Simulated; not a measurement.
**Excited configurations of Np⁸³⁺**

An exercise on one series of results from a longer session: the logs are not shown, and one member is left open.

Program: a radial shooting solver on a logarithmic mesh, Libxc functionals. Level of theory: Dirac Kohn-Sham, BLYP, spin-unpolarised, spherical densities, finite nucleus; open shells fill j = l - 1/2 first. These are calculated values, not measurements, unless marked.

### What is computed

- element: neptunium (Z = 93)
- charge: +83
- electrons: 10
- configuration: [Ne]
- nuclear rms radius: 5.7436 fm

Set-up of the first run:

The run's settings:

```text
Z 93
configuration [Ne]
relativity Dirac
functional b88,lyp
spin unpolarised
j_filling energy
nucleus finite rms 5.7436 fm
c 137.035999084
```

Among the steps run: Ground configuration: [Ne].

One table of the session follows, with a row left open; its other results are not shown here.

Sizes of the orbitals, from the radial functions (bohr):

```
level      <r>  outermost maximum (interpolated)  90 % within
1s1/2        ?                                 ?            ?
2s1/2  0.05483                            0.0474       0.0866
2p1/2  0.04423                            0.0336       0.0748
2p3/2  0.05420                            0.0425       0.0878
```

Q: Estimate the row for 1s1/2 from the others.

**Answer.** <r>: 0.01343; outermost maximum (interpolated): 0.00797; 90 % within: 0.0249. In the column «<r>» it is the lowest.

Caveats from the session: Spin polarisation and multiplet splitting are left out, so open shells lie too high by an amount that depends on their filling.

Timing: 14 timed runs behind this needed 0.03 to 0.23 s of wall time each (median 0.08 s), on one thread (processor not recorded).
